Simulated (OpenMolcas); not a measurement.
**Ag⁴⁺ among point charges: CASSCF and CASPT2 levels and susceptibility**

How does a field of 4 point charges split the states of Ag⁴⁺, and what χT follows?

Program: OpenMolcas 26.06. Level of theory: state-averaged CASSCF and CASPT2, spin-orbit coupling by RASSI with atomic mean-field integrals. These are calculated values, not measurements, unless marked.

**1. What is computed**

- Species: Ag⁴⁺ (silver, Z = 47, 43 electrons)
- Basis: ANO-RCC-VDZP [6s5p3d1f], 43 functions
- Scalar Hamiltonian: DKH2, point nucleus
- Inactive shells: 1s 2s 2p 3s 3p 3d 4s 4p
- Active space: 7 electrons in 5 orbitals (4d)
- Some configurations of this space: 4d⁷
- Orbitals: optimised for each spin and parity, averaged over all roots

The outer shells:

4d7
```
4d [↑↓][↑↓][↑ ][↑ ][↑ ]
```

The ion sits among 4 point charges of -2.5 e arranged as a square (D4h), 2.07 Å from the ion.

The work runs as a chain of OpenMolcas steps in one folder; each step below is one input file. Labels, J, g values, rates, χT and fits are worked out afterwards by a script from the matrices that RASSI stores. The input lists half of the charges; inversion (Group=XYZ) makes the rest.

**2. Basis and integrals**

The input, a.inp:

```
&GATEWAY
Coord
1

Ag 0.0 0.0 0.0
Basis=ANO-RCC-VDZP
Group=XYZ
NoMove
AngMom=0.0 0.0 0.0
AMFI
XField
2 Angstrom 0
2.070000 0.000000 0.000000 -2.500000
0.000000 2.070000 0.000000 -2.500000
&SEWARD
```

Launch:

```
OMP_NUM_THREADS=1 MOLCAS_MEM=1689 MOLCAS_PROJECT=a pymolcas a.inp > a.log
```

The log of the run:

```text
Basis set label: AG.ANO-RCC...6S5P3D1F.

      Electronic valence basis set:
      ------------------
      Associated Effective Charge  47.000000 au
      Associated Actual Charge     47.000000 au
      Nuclear Model: Point charge

      Shell  nPrim  nBasis  Cartesian Spherical Contaminant
         s      21       6        X
         p      18       5        X
         d      13       3                 X
         f       6       1                 X
                  Relativistic Douglas-Kroll-Hess integrals:
                    - DKH order of Hamiltonian: 2
                    - DKH order of Properties : 0
                  Atomic mean-field integrals
```

**3. Reference wave functions, quartets of even parity, 10 roots**

The input, a.inp:

```
&RASSCF
FileOrb=start.orb
Symmetry=1
Spin=4
nActEl=7 0 0
Inactive=9 9
Ras2=5 0
CIRoot=10 10 1
SDav=10
CIMx=300
Iter=120 100
PrWF=0.3
OrbListing=Nothing
MaxOrb=0
>>> COPY $Project.JobIph JOB001
```

Launch:

```
OMP_NUM_THREADS=1 MOLCAS_MEM=1689 MOLCAS_PROJECT=a pymolcas a.inp > a.log
```

start.orb holds the contracted functions of the basis, ordered by shell, or the orbitals of the step before.

The log of the run (excerpt; [...] marks lines left out):

```text
[...]
      Number of active orbitals                  5
[...]
      Spin quantum number                      1.5
[...]
      Active orbitals                            5   0
[...]
      Number of CSFs                            10
      Number of root(s) required                10
[...]
      Convergence after  8 iterations
[...]
      Natural orbitals and occupation numbers for root  1
      sym 1:   1.024864   1.975136   1.000000   1.975136   1.024864
      Natural orbitals and occupation numbers for root  2
      sym 1:   1.000000   1.107409   1.892591   1.892591   1.107409
      Natural orbitals and occupation numbers for root  3
      sym 1:   1.000000   1.892591   1.892591   1.107409   1.107409
::    RASSCF root number  1 Total energy:  -5318.14216541
::    RASSCF root number  2 Total energy:  -5318.14140629
::    RASSCF root number  3 Total energy:  -5318.14140629
[...]
::    RASSCF root number  7 Total energy:  -5318.08784575
::    RASSCF root number  8 Total energy:  -5318.03788960
::    RASSCF root number  9 Total energy:  -5318.03788960
::    RASSCF root number 10 Total energy:  -5317.95362849
```

**4. Reference wave functions, doublets of even parity, 40 roots**

The input, a.inp:

```
&RASSCF
FileOrb=start.orb
Symmetry=1
Spin=2
nActEl=7 0 0
Inactive=9 9
Ras2=5 0
CIRoot=40 40 1
SDav=40
CIMx=300
Iter=120 100
PrWF=0.3
OrbListing=Nothing
MaxOrb=0
>>> COPY $Project.JobIph JOB002
```

The log of the run (excerpt; [...] marks lines left out):

```text
[...]
      Number of active orbitals                  5
[...]
      Spin quantum number                      0.5
[...]
      Active orbitals                            5   0
[...]
      Number of CSFs                            40
      Number of root(s) required                40
[...]
      Convergence after  7 iterations
[...]
      Natural orbitals and occupation numbers for root  1
      sym 1:   0.205197   1.098782   1.979642   1.884089   1.832290
      Natural orbitals and occupation numbers for root  2
      sym 1:   0.205197   1.884089   1.979642   1.098782   1.832290
      Natural orbitals and occupation numbers for root  3
      sym 1:   0.181935   1.956371   1.027937   1.956371   1.877385
::    RASSCF root number  1 Total energy:  -5318.07798963
::    RASSCF root number  2 Total energy:  -5318.07798963
::    RASSCF root number  3 Total energy:  -5318.07519494
[...]
::    RASSCF root number 27 Total energy:  -5317.96869097
::    RASSCF root number 28 Total energy:  -5317.96654490
::    RASSCF root number 29 Total energy:  -5317.93158888
::    RASSCF root number 30 Total energy:  -5317.93158888
```

**5. RASSI: spin-orbit coupling between the states**

The input, a.inp:

```
&RASSI
NrOfJobIphs=2 10 40
1 2 3 4 5 6 7 8 9 10
1 2 3 4 5 6 7 8 9 10 11 12 13 14 15 16 17 18 19 20 21 22 23 24 25 26 27
28 29 30 31 32 33 34 35 36 37 38 39 40
IphNames
JOB001
JOB002
EJob
SpinOrbit
DIPRint=1.0
SOCoupling=1000.0
Subsets=2
Property=9
'ANGMOM' 1 'ANGMOM' 2 'ANGMOM' 3 'MLTPL  1' 1 'MLTPL  1' 2 'MLTPL  1' 3
'AMFI' 1 'AMFI' 2 'AMFI' 3
SOProperty=3
'ANGMOM' 1 'ANGMOM' 2 'ANGMOM' 3
```

The log of the run:

```text
SPIN-FREE ENERGIES:
  (Shifted by EMIN (a.u.) =      -5318.1421654101)

 SF State       Relative EMIN(au)   Rel lowest level(eV)    D:o, cm**(-1)      L_eff

     1             0.0000000000        0.0000000000              0.0000         2.9
     2             0.0007591231        0.0206567931            166.6083         2.7
     3             0.0007591231        0.0206567931            166.6083         2.7
     4             0.0268124163        0.7296030150           5884.6452         3.0
     5             0.0527251746        1.4347250917          11571.8383         3.0
     6             0.0543196623        1.4781133111          11921.7879         2.9
     7             0.0543196623        1.4781133111          11921.7879         2.9
    11             0.0641757762        1.7463118336          14084.9548         4.2
    12             0.0641757762        1.7463118336          14084.9548         4.2
    13             0.0669704685        1.8223592859          14698.3189         4.1
    14             0.0685964342        1.8666040663          15055.1771         3.6
    15             0.0805774618        2.1926244352          17684.7087         4.3
    16             0.0811652970        2.2086202466          17813.7236         4.4
    17             0.0811652970        2.2086202466          17813.7236         4.4
    18             0.0865500896        2.3551479168          18995.5490         3.5
    19             0.1003564852        2.7308390817          22025.7026         2.9
    20             0.1003564852        2.7308390817          22025.7026         2.9
     9             0.1042758106        2.8374893583          22885.8951         1.7
     8             0.1042758106        2.8374893583          22885.8951         1.7
    21             0.1081373867        2.9425681968          23733.4131         1.9
    22             0.1122053887        3.0532641698          24626.2363         3.9
    23             0.1133828242        3.0853038226          24884.6535         3.9
    24             0.1133828242        3.0853038226          24884.6535         3.9
    25             0.1268013480        3.4504404578          27829.6791         4.6
    26             0.1282430274        3.4896705532          28146.0912         4.0
    27             0.1324306343        3.6036211406          29065.1646         2.9
    28             0.1369181865        3.7257336574          30050.0685         3.8
    29             0.1436006358        3.9075723661          31516.6966         4.6
    30             0.1436006358        3.9075723661          31516.6966         4.6
    31             0.1481282131        4.0307740205          32510.3850         3.5
    32             0.1610341747        4.3819631272          35342.9161         4.2
    33             0.1626571237        4.4261258183          35699.1123         3.9
    34             0.1638641032        4.4589694052          35964.0137         3.4
    35             0.1638641032        4.4589694052          35964.0137         3.4
    36             0.1734744402        4.7204799952          38073.2388         3.3
    37             0.1734744402        4.7204799952          38073.2388         3.3
    38             0.1756205081        4.7788774779          38544.2463         4.7
    10             0.1885369239        5.1303510572          41379.0719         1.3
    39             0.2105765288        5.7300792594          46216.2060         3.2
    40             0.2105765288        5.7300792594          46216.2060         3.2
Eigenvalues of complex Hamiltonian:
   -----------------------------------
  (Shifted by EMIN (a.u.) =      -5318.1421654101)

 SO State       Relative EMIN(au)   Rel lowest level(eV)    D:o, cm**(-1)     J-value

     1            -0.0149082863        0.0000000000              0.0000         4.2
     2            -0.0149082863        0.0000000000              0.0000         4.2
     3            -0.0129383457        0.0536048138            432.3520         3.9
     4            -0.0129383457        0.0536048138            432.3520         3.9
     5            -0.0078940820        0.1908662205           1539.4399         3.1
     6            -0.0078940820        0.1908662205           1539.4399         3.1
     7             0.0014684356        0.4456333034           3594.2750         3.0
     8             0.0014684356        0.4456333034           3594.2750         3.0
     9             0.0041668399        0.5190606253           4186.5063         2.4
    10             0.0041668399        0.5190606253           4186.5063         2.4
    11             0.0115193212        0.7191318355           5800.1894         1.9
    12             0.0115193212        0.7191318355           5800.1894         1.9
    13             0.0186259692        0.9125135783           7359.9184         2.7
    14             0.0186259692        0.9125135783           7359.9184         2.7
    15             0.0242690393        1.0660693379           8598.4291         2.7
    16             0.0242690393        1.0660693379           8598.4291         2.7
    17             0.0343054812        1.3391748362          10801.1735         1.7
    18             0.0343054812        1.3391748362          10801.1735         1.7
    19             0.0468476909        1.6804657466          13553.8703         2.1
    20             0.0468476909        1.6804657466          13553.8703         2.1
    21             0.0477596567        1.7052816017          13754.0237         3.1
    22             0.0477596567        1.7052816017          13754.0237         3.1
    23             0.0541122316        1.8781439697          15148.2527         2.4
    24             0.0541122316        1.8781439697          15148.2527         2.4
    25             0.0556899110        1.9210748133          15494.5133         2.4
    26             0.0556899110        1.9210748133          15494.5133         2.4
    27             0.0599398043        2.0367203016          16427.2571         1.9
    28             0.0599398043        2.0367203016          16427.2571         1.9
    29             0.0601729428        2.0430643243          16478.4251         2.6
    30             0.0601729428        2.0430643243          16478.4251         2.6
    31             0.0659044167        2.1990256733          17736.3382         1.5
    32             0.0659044167        2.1990256733          17736.3382         1.5
    33             0.0676751516        2.2472098267          18124.9696         2.7
    34             0.0676751516        2.2472098267          18124.9696         2.7
    35             0.0712969136        2.3457629907          18919.8545         2.7
    36             0.0712969136        2.3457629907          18919.8545         2.7
    37             0.0764479769        2.4859305632          20050.3822         3.1
    38             0.0764479769        2.4859305632          20050.3822         3.1
    39             0.0818957313        2.6341715136          21246.0261         2.4
    40             0.0818957313        2.6341715136          21246.0261         2.4
    41             0.0879028121        2.7976325094          22564.4279         2.3
Weights of the five most important spin-orbit-free states for each spin-orbit state.

 SO State  Total energy (au)           Spin-free states, spin, and weights
 -------------------------------------------------------------------------------------------------------
    1        -0.014908       1 1.5  0.5422    2 1.5  0.2131    3 1.5  0.2131   22 0.5  0.0072   13 0.5  0.0052
    2        -0.014908       1 1.5  0.5422    2 1.5  0.2131    3 1.5  0.2131   22 0.5  0.0072   13 0.5  0.0052
    3        -0.012938       1 1.5  0.3436    3 1.5  0.3013    2 1.5  0.3013    4 1.5  0.0222   23 0.5  0.0052
    4        -0.012938       1 1.5  0.3436    3 1.5  0.3013    2 1.5  0.3013    4 1.5  0.0222   23 0.5  0.0052
    5        -0.007894       2 1.5  0.4591    3 1.5  0.4591    4 1.5  0.0398    5 1.5  0.0147   14 0.5  0.0106
    6        -0.007894       2 1.5  0.4591    3 1.5  0.4591    4 1.5  0.0398    5 1.5  0.0147   14 0.5  0.0106
    7         0.001468       3 1.5  0.4578    2 1.5  0.4578    1 1.5  0.0472    4 1.5  0.0170   21 0.5  0.0051
    8         0.001468       3 1.5  0.4578    2 1.5  0.4578    1 1.5  0.0472    4 1.5  0.0170   21 0.5  0.0051
    9         0.004167       1 1.5  0.6321    3 1.5  0.1527    2 1.5  0.1527    4 1.5  0.0154   19 0.5  0.0100
   10         0.004167       1 1.5  0.6321    3 1.5  0.1527    2 1.5  0.1527    4 1.5  0.0154   19 0.5  0.0100
   11         0.011519       1 1.5  0.3565    3 1.5  0.2777    2 1.5  0.2777    4 1.5  0.0390   13 0.5  0.0208
   12         0.011519       1 1.5  0.3565    3 1.5  0.2777    2 1.5  0.2777    4 1.5  0.0390   13 0.5  0.0208
```

Time for these steps: 13 s (1 thread of Arm Neoverse V1, shared host).

Spin-free states, with their symmetry labels:

```tsv
state	degeneracy	E (cm-1)	free-ion L (%)
4A2	1	0	F (91)
4E	2	167	F (79)
4B2	1	5885	F (100)
4B1	1	11572	F (100)
4E	2	11922	F (93)
2E	2	14085	H (56)
2A1	1	14698	G (54)
2B2	1	15055	G (44)
2A2	1	17685	G (66)
2E	2	17814	H (47)
2B1	1	18996	G (43)
2E	2	22026	D (30)
4E	2	22886	P (72)
2A2	1	23733	P (80)
2A1	1	24626	G (91)
2E	2	24885	G (76)
2A2	1	27830	H (66)
2A1	1	28146	H (55)
2B2	1	29065	D (52)
2B1	1	30050	G (50)
2E	2	31517	H (74)
2A1	1	32510	G (47)
2A2	1	35343	H (64)
2B1	1	35699	H (57)
```

With spin-orbit coupling:

```csv
E (cm-1),Degeneracy,Label,2S+1,g
0.0,2,E1/2,4,1.52 6.35 6.35
432.4,2,E3/2,4,0.97 0.97 4.52
1539,2,E3/2,4,0.74 0.74 7.68
3594,2,E1/2,4,2.00 4.37 4.37
4187,2,E3/2,4,0.24 0.24 5.17
5800,2,E1/2,4,2.14 2.30 2.30
7360,2,E1/2,4,0.15 0.15 8.03
8598,2,E3/2,4,3.07 3.50 3.50
10801,2,E1/2,4,0.01 0.01 11.06
13554,2,E1/2,4,0.05 0.05 6.35
13754,2,E3/2,4,0.76 4.50 4.50
15148,2,E1/2,4,0.38 0.38 2.84
15495,2,E3/2,2,1.75 1.75 2.58
16427,2,E3/2,4,1.32 1.32 1.98
16478,2,E1/2,2,2.43 3.03 3.03
17736,2,E3/2,4,0.89 0.89 0.98
18125,2,E3/2,2,1.61 1.61 2.35
18920,2,E1/2,2,0.98 2.93 2.93
20050,2,E3/2,2,0.10 2.74 2.74
21246,2,E1/2,2,1.86 2.10 2.10
22564,2,E3/2,2,0.39 0.39 1.28
23755,2,E1/2,2,2.13 2.31 2.31
24202,2,E3/2,2,2.24 2.25 2.25
24347,2,E1/2,2,0.33 1.73 1.73
```

The table of states holds 24 of 37 computed; the rest, higher up, is left out. Principal g values are given for doublets only; a zero marks a field direction without first-order Zeeman splitting.

Powder χT (cm³ K/mol): 2.61 at 2 K, 2.63 at 5 K, 2.67 at 10 K, 2.74 at 20 K, 2.97 at 50 K, 3.33 at 100 K, 3.65 at 150 K, 3.89 at 200 K, 4.07 at 250 K, 4.19 at 300 K.

**6. CASPT2: IPEA 0.25, imaginary shift 0.1 (closed shells correlated: 4s 4p)**

The input, a.inp:

```
>>> COPY JOB001 $Project.JobIph
&CASPT2
Multistate=10 1 2 3 4 5 6 7 8 9 10
NoMult
Frozen=8 6
IPEA=0.25
Imaginary=0.1
MaxIter=60
WThr=0.0 0.3 0.05
PrWF=0.5
NoMix
>>> COPY JOB002 $Project.JobIph
&CASPT2
Multistate=40 1 2 3 4 5 6 7 8 9 10 11 12 13 14 15 16 17 18 19 20 21 22
23 24 25 26 27 28 29 30 31 32 33 34 35 36 37 38 39 40
NoMult
Frozen=8 6
IPEA=0.25
Imaginary=0.1
MaxIter=60
WThr=0.0 0.3 0.05
PrWF=0.5
NoMix
```

The log of the run (excerpt; [...] marks lines left out):

```text
[...]
      Active orbitals                            5   0
[...]
      E2 (Variational):          -0.2467797677
      Total energy:           -5318.3889451778
[...]
::    CASPT2 Root  1     Total energy:  -5318.38894518
::    CASPT2 Root  2     Total energy:  -5318.39077359
[...]
::    CASPT2 Root 27     Total energy:  -5318.22385247
::    CASPT2 Root 28     Total energy:  -5318.21523843
::    CASPT2 Root 29     Total energy:  -5318.19020068
::    CASPT2 Root 30     Total energy:  -5318.19020068
```

This run took 4.2 s in all on 1 thread of Arm Neoverse V1, shared host.

SS-CASPT2: lowest energy less the reference's lowest, -0.2486 hartree; reference weights 0.955 to 0.960.

Spin-free states, with their symmetry labels:

```tsv
state	degeneracy	E (cm-1)	free-ion L (%)
4E	2	0	F (79)
4A2	1	401	F (91)
4B2	1	6495	F (100)
4E	2	12299	F (93)
4B1	1	12508	F (100)
2B2	1	13100	G (44)
2E	2	13311	H (56)
2A1	1	14533	G (54)
2E	2	16750	H (47)
2A2	1	17167	G (66)
2B1	1	17243	G (43)
2E	2	19708	D (30)
2A2	1	20777	P (80)
4E	2	22294	P (72)
2A1	1	23485	G (91)
2E	2	24085	G (76)
2A1	1	26743	H (55)
2A2	1	27020	H (66)
2B2	1	27312	D (52)
2B1	1	28702	G (50)
2E	2	30777	H (74)
2A1	1	31617	G (47)
2E	2	34209	P (31)
2A2	1	34272	H (64)
```

With spin-orbit coupling:

```json
{"E (cm-1)": "0", "Degeneracy": "2", "Label": "E1/2", "2S+1": "4", "g": "1.45 6.32 6.32"}
{"E (cm-1)": "320", "Degeneracy": "2", "Label": "E3/2", "2S+1": "4", "g": "0.94 0.94 4.39"}
{"E (cm-1)": "1270", "Degeneracy": "2", "Label": "E3/2", "2S+1": "4", "g": "0.72 0.72 7.71"}
{"E (cm-1)": "3320", "Degeneracy": "2", "Label": "E1/2", "2S+1": "4", "g": "2.21 4.25 4.25"}
{"E (cm-1)": "4220", "Degeneracy": "2", "Label": "E3/2", "2S+1": "4", "g": "0.17 0.17 5.32"}
{"E (cm-1)": "5730", "Degeneracy": "2", "Label": "E1/2", "2S+1": "4", "g": "2.14 2.14 2.16"}
{"E (cm-1)": "7750", "Degeneracy": "2", "Label": "E1/2", "2S+1": "4", "g": "0.06 0.06 8.10"}
{"E (cm-1)": "8930", "Degeneracy": "2", "Label": "E3/2", "2S+1": "4", "g": "2.96 3.61 3.61"}
{"E (cm-1)": "10910", "Degeneracy": "2", "Label": "E1/2", "2S+1": "4", "g": "0.06 0.06 10.97"}
{"E (cm-1)": "13740", "Degeneracy": "2", "Label": "E1/2", "2S+1": "4", "g": "0.01 0.01 6.33"}
{"E (cm-1)": "14050", "Degeneracy": "2", "Label": "E3/2", "2S+1": "4", "g": "0.52 4.30 4.30"}
{"E (cm-1)": "14550", "Degeneracy": "2", "Label": "E3/2", "2S+1": "2", "g": "2.41 2.41 2.58"}
{"E (cm-1)": "15450", "Degeneracy": "2", "Label": "E1/2", "2S+1": "4", "g": "0.89 1.56 1.56"}
{"E (cm-1)": "16230", "Degeneracy": "2", "Label": "E1/2", "2S+1": "4", "g": "0.83 1.65 1.65"}
{"E (cm-1)": "16250", "Degeneracy": "2", "Label": "E3/2", "2S+1": "4", "g": "0.15 0.37 0.37"}
{"E (cm-1)": "16900", "Degeneracy": "2", "Label": "E3/2", "2S+1": "2", "g": "0.53 0.53 2.43"}
{"E (cm-1)": "17810", "Degeneracy": "2", "Label": "E3/2", "2S+1": "4", "g": "1.27 1.27 1.85"}
{"E (cm-1)": "18210", "Degeneracy": "2", "Label": "E1/2", "2S+1": "2", "g": "1.61 2.77 2.77"}
{"E (cm-1)": "18800", "Degeneracy": "2", "Label": "E3/2", "2S+1": "2", "g": "0.20 2.47 2.47"}
{"E (cm-1)": "20170", "Degeneracy": "2", "Label": "E1/2", "2S+1": "2", "g": "1.69 2.06 2.06"}
{"E (cm-1)": "20830", "Degeneracy": "2", "Label": "E3/2", "2S+1": "2", "g": "0.62 0.62 1.96"}
{"E (cm-1)": "22080", "Degeneracy": "2", "Label": "E1/2", "2S+1": "2", "g": "1.46 1.46 2.08"}
{"E (cm-1)": "22570", "Degeneracy": "2", "Label": "E3/2", "2S+1": "2", "g": "1.87 1.87 2.34"}
{"E (cm-1)": "23180", "Degeneracy": "2", "Label": "E1/2", "2S+1": "2", "g": "1.10 1.10 1.21"}
```

Powder χT (cm³ K/mol): 2.58 at 2 K, 2.61 at 5 K, 2.66 at 10 K, 2.76 at 20 K, 3.06 at 50 K, 3.52 at 100 K, 3.85 at 150 K, 4.06 at 200 K, 4.19 at 250 K, 4.28 at 300 K.

**7. The methods side by side**

A. CASSCF
B. SS-CASPT2, IPEA 0.25, imaginary shift 0.1 (closed shells correlated: 4s 4p)

```tsv
method	ground state	first state of that spin (cm-1)	first gap with spin-orbit (cm-1)	χT at 300 K
A	4A2	4E 166.6	432.4	4.19
B	4E	4A2 401.3	320.4	4.28
```

**8. Summary of results**

| quantity | value |
| --- | --- |
| method | SS-CASPT2, IPEA 0.25, imaginary shift 0.1 (closed shells correlated: 4s 4p) |
| spin-free ground state | 4E, 2-fold in its orbital part |
| first state of the same spin within the active space | 4A2 at 401 cm⁻¹ |
| lowest level | 2-fold E1/2, g = 1.45, 6.32, 6.32 |
| next level | 320.4 cm⁻¹ |
| χT at 300 K | 4.28 cm³ K/mol |
| effective moment at 300 K | 5.85 μB |

Cost by method:

```tsv
method	time of its own steps	time with the reference
A. CASSCF	13 s	13 s
B. SS-CASPT2, IPEA 0.25, imaginary shift 0.1, +4s 4p	4.2 s	18 s
```

Times are of one thread on a shared host.

The spin-free ground state (4E) comes to 79 % from free-ion F terms and keeps the highest spin of the shell. χT at 300 K is 4.28, against 1.88 cm³ K/mol for the spin alone, so orbital moment adds to it. An active space of the d shell alone favours high spin; real ions in strong fields can be low spin. The field of point charges can differ much from that of real complexes. With metal d orbitals alone active, the gaps between spin states are rough; where two lie within a few thousand cm-1, their order is open. Point charges carry no covalency, so the field is a model and not that of real ligands.
